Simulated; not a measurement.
# 216-atom supercell of zincblende SiC, part 3 of 3

PAW. The steps go on from the part before.

### Step 4. r²SCAN on the same atoms

Input file in.yaml:

```yaml
crystal:
  lattice:
    - [13.070560, 0.000000, 0.000000]
    - [0.000000, 13.070560, 0.000000]
    - [0.000000, 0.000000, 13.070560]
  atoms:
    - { symbol: Si, position: [0.000000, 0.000000, 0.000000] }
    - { symbol: Si, position: [0.000000, 0.000000, 0.333333] }
    - { symbol: Si, position: [0.000000, 0.000000, 0.666667] }
    - { symbol: Si, position: [0.000000, 0.333333, 0.000000] }
    - { symbol: Si, position: [0.000000, 0.333333, 0.333333] }
    - { symbol: Si, position: [0.000000, 0.333333, 0.666667] }
    - { symbol: Si, position: [0.000000, 0.666667, 0.000000] }
    - { symbol: Si, position: [0.000000, 0.666667, 0.333333] }
    - { symbol: Si, position: [0.000000, 0.666667, 0.666667] }
    - { symbol: Si, position: [0.333333, 0.000000, 0.000000] }
    - { symbol: Si, position: [0.333333, 0.000000, 0.333333] }
    - { symbol: Si, position: [0.333333, 0.000000, 0.666667] }
    - { symbol: Si, position: [0.333333, 0.333333, 0.000000] }
    - { symbol: Si, position: [0.333333, 0.333333, 0.333333] }
    - { symbol: Si, position: [0.333333, 0.333333, 0.666667] }
    - { symbol: Si, position: [0.333333, 0.666667, 0.000000] }
    - { symbol: Si, position: [0.333333, 0.666667, 0.333333] }
    - { symbol: Si, position: [0.333333, 0.666667, 0.666667] }
    - { symbol: Si, position: [0.666667, 0.000000, 0.000000] }
    - { symbol: Si, position: [0.666667, 0.000000, 0.333333] }
    - { symbol: Si, position: [0.666667, 0.000000, 0.666667] }
    - { symbol: Si, position: [0.666667, 0.333333, 0.000000] }
    - { symbol: Si, position: [0.666667, 0.333333, 0.333333] }
    - { symbol: Si, position: [0.666667, 0.333333, 0.666667] }
    - { symbol: Si, position: [0.666667, 0.666667, 0.000000] }
    - { symbol: Si, position: [0.666667, 0.666667, 0.333333] }
    - { symbol: Si, position: [0.666667, 0.666667, 0.666667] }
    - { symbol: Si, position: [0.166667, 0.166667, 0.000000] }
    - { symbol: Si, position: [0.166667, 0.166667, 0.333333] }
    - { symbol: Si, position: [0.166667, 0.166667, 0.666667] }
    - { symbol: Si, position: [0.166667, 0.500000, 0.000000] }
    - { symbol: Si, position: [0.166667, 0.500000, 0.333333] }
    - { symbol: Si, position: [0.166667, 0.500000, 0.666667] }
    - { symbol: Si, position: [0.166667, 0.833333, 0.000000] }
    - { symbol: Si, position: [0.166667, 0.833333, 0.333333] }
    - { symbol: Si, position: [0.166667, 0.833333, 0.666667] }
    - { symbol: Si, position: [0.500000, 0.166667, 0.000000] }
    - { symbol: Si, position: [0.500000, 0.166667, 0.333333] }
    - { symbol: Si, position: [0.500000, 0.166667, 0.666667] }
    - { symbol: Si, position: [0.500000, 0.500000, 0.000000] }
    - { symbol: Si, position: [0.500000, 0.500000, 0.333333] }
    - { symbol: Si, position: [0.500000, 0.500000, 0.666667] }
    - { symbol: Si, position: [0.500000, 0.833333, 0.000000] }
    - { symbol: Si, position: [0.500000, 0.833333, 0.333333] }
    - { symbol: Si, position: [0.500000, 0.833333, 0.666667] }
    - { symbol: Si, position: [0.833333, 0.166667, 0.000000] }
    - { symbol: Si, position: [0.833333, 0.166667, 0.333333] }
    - { symbol: Si, position: [0.833333, 0.166667, 0.666667] }
    - { symbol: Si, position: [0.833333, 0.500000, 0.000000] }
    - { symbol: Si, position: [0.833333, 0.500000, 0.333333] }
    - { symbol: Si, position: [0.833333, 0.500000, 0.666667] }
    - { symbol: Si, position: [0.833333, 0.833333, 0.000000] }
    - { symbol: Si, position: [0.833333, 0.833333, 0.333333] }
    - { symbol: Si, position: [0.833333, 0.833333, 0.666667] }
    - { symbol: Si, position: [0.166667, 0.000000, 0.166667] }
    - { symbol: Si, position: [0.166667, 0.000000, 0.500000] }
    - { symbol: Si, position: [0.166667, 0.000000, 0.833333] }
    - { symbol: Si, position: [0.166667, 0.333333, 0.166667] }
    - { symbol: Si, position: [0.166667, 0.333333, 0.500000] }
    - { symbol: Si, position: [0.166667, 0.333333, 0.833333] }
    - { symbol: Si, position: [0.166667, 0.666667, 0.166667] }
    - { symbol: Si, position: [0.166667, 0.666667, 0.500000] }
    - { symbol: Si, position: [0.166667, 0.666667, 0.833333] }
    - { symbol: Si, position: [0.500000, 0.000000, 0.166667] }
    - { symbol: Si, position: [0.500000, 0.000000, 0.500000] }
    - { symbol: Si, position: [0.500000, 0.000000, 0.833333] }
    - { symbol: Si, position: [0.500000, 0.333333, 0.166667] }
    - { symbol: Si, position: [0.500000, 0.333333, 0.500000] }
    - { symbol: Si, position: [0.500000, 0.333333, 0.833333] }
    - { symbol: Si, position: [0.500000, 0.666667, 0.166667] }
    - { symbol: Si, position: [0.500000, 0.666667, 0.500000] }
    - { symbol: Si, position: [0.500000, 0.666667, 0.833333] }
    - { symbol: Si, position: [0.833333, 0.000000, 0.166667] }
    - { symbol: Si, position: [0.833333, 0.000000, 0.500000] }
    - { symbol: Si, position: [0.833333, 0.000000, 0.833333] }
    - { symbol: Si, position: [0.833333, 0.333333, 0.166667] }
    - { symbol: Si, position: [0.833333, 0.333333, 0.500000] }
    - { symbol: Si, position: [0.833333, 0.333333, 0.833333] }
    - { symbol: Si, position: [0.833333, 0.666667, 0.166667] }
    - { symbol: Si, position: [0.833333, 0.666667, 0.500000] }
    - { symbol: Si, position: [0.833333, 0.666667, 0.833333] }
    - { symbol: Si, position: [0.000000, 0.166667, 0.166667] }
    - { symbol: Si, position: [0.000000, 0.166667, 0.500000] }
    - { symbol: Si, position: [0.000000, 0.166667, 0.833333] }
    - { symbol: Si, position: [0.000000, 0.500000, 0.166667] }
    - { symbol: Si, position: [0.000000, 0.500000, 0.500000] }
    - { symbol: Si, position: [0.000000, 0.500000, 0.833333] }
    - { symbol: Si, position: [0.000000, 0.833333, 0.166667] }
    - { symbol: Si, position: [0.000000, 0.833333, 0.500000] }
    - { symbol: Si, position: [0.000000, 0.833333, 0.833333] }
    - { symbol: Si, position: [0.333333, 0.166667, 0.166667] }
    - { symbol: Si, position: [0.333333, 0.166667, 0.500000] }
    - { symbol: Si, position: [0.333333, 0.166667, 0.833333] }
    - { symbol: Si, position: [0.333333, 0.500000, 0.166667] }
    - { symbol: Si, position: [0.333333, 0.500000, 0.500000] }
    - { symbol: Si, position: [0.333333, 0.500000, 0.833333] }
    - { symbol: Si, position: [0.333333, 0.833333, 0.166667] }
    - { symbol: Si, position: [0.333333, 0.833333, 0.500000] }
    - { symbol: Si, position: [0.333333, 0.833333, 0.833333] }
    - { symbol: Si, position: [0.666667, 0.166667, 0.166667] }
    - { symbol: Si, position: [0.666667, 0.166667, 0.500000] }
    - { symbol: Si, position: [0.666667, 0.166667, 0.833333] }
    - { symbol: Si, position: [0.666667, 0.500000, 0.166667] }
    - { symbol: Si, position: [0.666667, 0.500000, 0.500000] }
    - { symbol: Si, position: [0.666667, 0.500000, 0.833333] }
    - { symbol: Si, position: [0.666667, 0.833333, 0.166667] }
    - { symbol: Si, position: [0.666667, 0.833333, 0.500000] }
    - { symbol: Si, position: [0.666667, 0.833333, 0.833333] }
    - { symbol: C, position: [0.083333, 0.083333, 0.083333] }
    - { symbol: C, position: [0.083333, 0.083333, 0.416667] }
    - { symbol: C, position: [0.083333, 0.083333, 0.750000] }
    - { symbol: C, position: [0.083333, 0.416667, 0.083333] }
    - { symbol: C, position: [0.083333, 0.416667, 0.416667] }
    - { symbol: C, position: [0.083333, 0.416667, 0.750000] }
    - { symbol: C, position: [0.083333, 0.750000, 0.083333] }
    - { symbol: C, position: [0.083333, 0.750000, 0.416667] }
    - { symbol: C, position: [0.083333, 0.750000, 0.750000] }
    - { symbol: C, position: [0.416667, 0.083333, 0.083333] }
    - { symbol: C, position: [0.416667, 0.083333, 0.416667] }
    - { symbol: C, position: [0.416667, 0.083333, 0.750000] }
    - { symbol: C, position: [0.416667, 0.416667, 0.083333] }
    - { symbol: C, position: [0.416667, 0.416667, 0.416667] }
    - { symbol: C, position: [0.416667, 0.416667, 0.750000] }
    - { symbol: C, position: [0.416667, 0.750000, 0.083333] }
    - { symbol: C, position: [0.416667, 0.750000, 0.416667] }
    - { symbol: C, position: [0.416667, 0.750000, 0.750000] }
    - { symbol: C, position: [0.750000, 0.083333, 0.083333] }
    - { symbol: C, position: [0.750000, 0.083333, 0.416667] }
    - { symbol: C, position: [0.750000, 0.083333, 0.750000] }
    - { symbol: C, position: [0.750000, 0.416667, 0.083333] }
    - { symbol: C, position: [0.750000, 0.416667, 0.416667] }
    - { symbol: C, position: [0.750000, 0.416667, 0.750000] }
    - { symbol: C, position: [0.750000, 0.750000, 0.083333] }
    - { symbol: C, position: [0.750000, 0.750000, 0.416667] }
    - { symbol: C, position: [0.750000, 0.750000, 0.750000] }
    - { symbol: C, position: [0.250000, 0.250000, 0.083333] }
    - { symbol: C, position: [0.250000, 0.250000, 0.416667] }
    - { symbol: C, position: [0.250000, 0.250000, 0.750000] }
    - { symbol: C, position: [0.250000, 0.583333, 0.083333] }
    - { symbol: C, position: [0.250000, 0.583333, 0.416667] }
    - { symbol: C, position: [0.250000, 0.583333, 0.750000] }
    - { symbol: C, position: [0.250000, 0.916667, 0.083333] }
    - { symbol: C, position: [0.250000, 0.916667, 0.416667] }
    - { symbol: C, position: [0.250000, 0.916667, 0.750000] }
    - { symbol: C, position: [0.583333, 0.250000, 0.083333] }
    - { symbol: C, position: [0.583333, 0.250000, 0.416667] }
    - { symbol: C, position: [0.583333, 0.250000, 0.750000] }
    - { symbol: C, position: [0.583333, 0.583333, 0.083333] }
    - { symbol: C, position: [0.583333, 0.583333, 0.416667] }
    - { symbol: C, position: [0.583333, 0.583333, 0.750000] }
    - { symbol: C, position: [0.583333, 0.916667, 0.083333] }
    - { symbol: C, position: [0.583333, 0.916667, 0.416667] }
    - { symbol: C, position: [0.583333, 0.916667, 0.750000] }
    - { symbol: C, position: [0.916667, 0.250000, 0.083333] }
    - { symbol: C, position: [0.916667, 0.250000, 0.416667] }
    - { symbol: C, position: [0.916667, 0.250000, 0.750000] }
    - { symbol: C, position: [0.916667, 0.583333, 0.083333] }
    - { symbol: C, position: [0.916667, 0.583333, 0.416667] }
    - { symbol: C, position: [0.916667, 0.583333, 0.750000] }
    - { symbol: C, position: [0.916667, 0.916667, 0.083333] }
    - { symbol: C, position: [0.916667, 0.916667, 0.416667] }
    - { symbol: C, position: [0.916667, 0.916667, 0.750000] }
    - { symbol: C, position: [0.250000, 0.083333, 0.250000] }
    - { symbol: C, position: [0.250000, 0.083333, 0.583333] }
    - { symbol: C, position: [0.250000, 0.083333, 0.916667] }
    - { symbol: C, position: [0.250000, 0.416667, 0.250000] }
    - { symbol: C, position: [0.250000, 0.416667, 0.583333] }
    - { symbol: C, position: [0.250000, 0.416667, 0.916667] }
    - { symbol: C, position: [0.250000, 0.750000, 0.250000] }
    - { symbol: C, position: [0.250000, 0.750000, 0.583333] }
    - { symbol: C, position: [0.250000, 0.750000, 0.916667] }
    - { symbol: C, position: [0.583333, 0.083333, 0.250000] }
    - { symbol: C, position: [0.583333, 0.083333, 0.583333] }
    - { symbol: C, position: [0.583333, 0.083333, 0.916667] }
    - { symbol: C, position: [0.583333, 0.416667, 0.250000] }
    - { symbol: C, position: [0.583333, 0.416667, 0.583333] }
    - { symbol: C, position: [0.583333, 0.416667, 0.916667] }
    - { symbol: C, position: [0.583333, 0.750000, 0.250000] }
    - { symbol: C, position: [0.583333, 0.750000, 0.583333] }
    - { symbol: C, position: [0.583333, 0.750000, 0.916667] }
    - { symbol: C, position: [0.916667, 0.083333, 0.250000] }
    - { symbol: C, position: [0.916667, 0.083333, 0.583333] }
    - { symbol: C, position: [0.916667, 0.083333, 0.916667] }
    - { symbol: C, position: [0.916667, 0.416667, 0.250000] }
    - { symbol: C, position: [0.916667, 0.416667, 0.583333] }
    - { symbol: C, position: [0.916667, 0.416667, 0.916667] }
    - { symbol: C, position: [0.916667, 0.750000, 0.250000] }
    - { symbol: C, position: [0.916667, 0.750000, 0.583333] }
    - { symbol: C, position: [0.916667, 0.750000, 0.916667] }
    - { symbol: C, position: [0.083333, 0.250000, 0.250000] }
    - { symbol: C, position: [0.083333, 0.250000, 0.583333] }
    - { symbol: C, position: [0.083333, 0.250000, 0.916667] }
    - { symbol: C, position: [0.083333, 0.583333, 0.250000] }
    - { symbol: C, position: [0.083333, 0.583333, 0.583333] }
    - { symbol: C, position: [0.083333, 0.583333, 0.916667] }
    - { symbol: C, position: [0.083333, 0.916667, 0.250000] }
    - { symbol: C, position: [0.083333, 0.916667, 0.583333] }
    - { symbol: C, position: [0.083333, 0.916667, 0.916667] }
    - { symbol: C, position: [0.416667, 0.250000, 0.250000] }
    - { symbol: C, position: [0.416667, 0.250000, 0.583333] }
    - { symbol: C, position: [0.416667, 0.250000, 0.916667] }
    - { symbol: C, position: [0.416667, 0.583333, 0.250000] }
    - { symbol: C, position: [0.416667, 0.583333, 0.583333] }
    - { symbol: C, position: [0.416667, 0.583333, 0.916667] }
    - { symbol: C, position: [0.416667, 0.916667, 0.250000] }
    - { symbol: C, position: [0.416667, 0.916667, 0.583333] }
    - { symbol: C, position: [0.416667, 0.916667, 0.916667] }
    - { symbol: C, position: [0.750000, 0.250000, 0.250000] }
    - { symbol: C, position: [0.750000, 0.250000, 0.583333] }
    - { symbol: C, position: [0.750000, 0.250000, 0.916667] }
    - { symbol: C, position: [0.750000, 0.583333, 0.250000] }
    - { symbol: C, position: [0.750000, 0.583333, 0.583333] }
    - { symbol: C, position: [0.750000, 0.583333, 0.916667] }
    - { symbol: C, position: [0.750000, 0.916667, 0.250000] }
    - { symbol: C, position: [0.750000, 0.916667, 0.583333] }
    - { symbol: C, position: [0.750000, 0.916667, 0.916667] }
  symmetry: { detect: false }
kpoints:
  mp_grid: { grid: [1, 1, 1], shift: [0.25, 0.25, 0.25] }
hamiltonian:
  xc: r2scan
scf:
  occupations: { method: fermi_dirac, width: 0.01 }
output:
  forces: true
  eigenvalues: true
  populations: true
  eigenstates: { kpoints: [[0.25, 0.25, 0.25]], e_range: [-6.0, 6.0], localisation: true }
```

Run with:

```
$ dft run in.yaml --threads 8 --pin off --max-ram 118750MiB --runs-dir r --events-out ev --progress --plain --backend cuda --devices 0,
```

The log of this run was not kept. Its report gave:

| item | value |
| --- | --- |
| plane waves | 56619 |
| k points | 1 |
| bands | 648 |
| electrons | 864 |
| SCF iterations | 7 |
| free energy (eV) | -96264.0745 |
| E at zero smearing (eV) | -96264.0745 |
| Fermi energy (eV) | 10.419 |
| largest force (eV/Å) | 0.008 on atom 27 |

It took 76 s on 1 × NVIDIA GB300 Max-Q with 8 threads of Arm Neoverse-V2, shared host; peak host memory 8 GiB.

Top filled level 9.271 eV, lowest empty level 11.571 eV: 2.30 eV apart at the single k point (¼, ¼, ¼).

The states next to the gap (eigenstates.tsv), from the top filled level:

| level (eV) | spin | filling | atoms sharing it | main element | its share | largest atom |
| --- | --- | --- | --- | --- | --- | --- |
| -0.12 | both | 2.00 | 145.4 | C | 0.78 | – |
| -0.12 | both | 2.00 | 146.0 | C | 0.78 | – |
| -0.12 | both | 2.00 | 157.4 | C | 0.78 | – |
| 0.00 | both | 2.00 | 163.8 | C | 0.78 | – |
| 0.00 | both | 2.00 | 163.8 | C | 0.78 | – |
| 2.30 | both | 0.00 | 204.2 | Si | 0.62 | – |
| 2.30 | both | 0.00 | 204.2 | Si | 0.62 | – |
| 2.30 | both | 0.00 | 204.2 | Si | 0.62 | – |

### Step 5. Summary of results

What follows sums up all 3 parts.

| level | time | top filled to lowest empty (eV) | energy (eV/atom) | pressure (GPa) |
| --- | --- | --- | --- | --- |
| PBEsol | 76 s (GPU) | 1.82 | -434.3531 | -0.01 |
| HSE06 | 5.2 min (GPU) | 2.83 | -443.8960 | - |
| r²SCAN | 76 s (GPU) | 2.30 | -445.6670 | - |

**What this shows.** At the same k points, PBEsol gives a spacing 1.01 eV smaller and r²SCAN gives a spacing 0.53 eV smaller than the 2.83 eV of HSE06. The HSE06 single point took about 4.1 times as long as the PBEsol one on the same kind of device. With one k point the spacing samples only the states that fold onto it, so it can exceed the gap over the zone.
